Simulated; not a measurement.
CH₄ClFGeO, SMILES [OH][GeH]([F])[CH2]Cl, vertical energies of changing the electron count

Computed with an electronic-structure code, Python API.

The cells in order, each with its output:

```python
import dft as az
```

```python
def total_energy(molecule, charge=0, unpaired=0):
    calc = (
        molecule.calculation()
        .basis(gaussian="def2-SVP")
        .functional("PBE")
    )
    if charge:
        calc = calc.charge(charge)
    if unpaired:
        calc = calc.spin("collinear", total=unpaired)
    report = calc.run().report
    if report["published_state_doubts"]:
        print("  doubts:", report["published_state_doubts"])
    return report["free_energy_ev"]
```

```python
geometry_ang = [
    ("O", (1.0275, 1.6596, 0.1949)),
    ("Ge", (0.8349, -0.0724, -0.0004)),
    ("F", (1.4835, -0.8583, 1.4007)),
    ("C", (-0.9608, -0.5491, -0.1823)),
    ("Cl", (-1.7166, 0.2195, -1.6369)),
    ("H", (0.4499, 1.9299, 0.9923)),
    ("H", (1.6385, -0.5194, -1.2605)),
    ("H", (-1.0814, -1.6438, -0.2897)),
    ("H", (-1.587, -0.2122, 0.7647)),
]
molecule = az.Crystal.molecule()
for symbol, xyz in geometry_ang:
    molecule = molecule.atom(symbol, xyz)
```

```python
# delta-SCF style differences, no relaxation
parent = total_energy(molecule, 0, 0)
cation = total_energy(molecule, 1, 1)
print(f"E(N)   = {parent:.5f} eV")
print(f"E(N-1) = {cation:.5f} eV  (1 unpaired)")
print(f"vertical ionisation energy {cation - parent:.3f} eV")
```

    E(N)   = -74872.73203 eV
    E(N-1) = -74862.67808 eV  (1 unpaired)
    vertical ionisation energy 10.054 eV

At this unrelaxed geometry removing an electron costs 10.05 eV.

Reading the output:
- These settings explore the input space; basis and method may be short of convergence.
- The geometry is a force-field or estimated start, not a minimum of this method, and the basis set is short of its limit. All parts are taken at fixed geometry, without zero-point energy. At an unrelaxed start these energies can be a whole eV from those at the minimum, and a small affinity can change sign.
- The whole script took 22 s on 1 thread of Arm Neoverse V1 (shared host), peak memory 0.27 GiB.
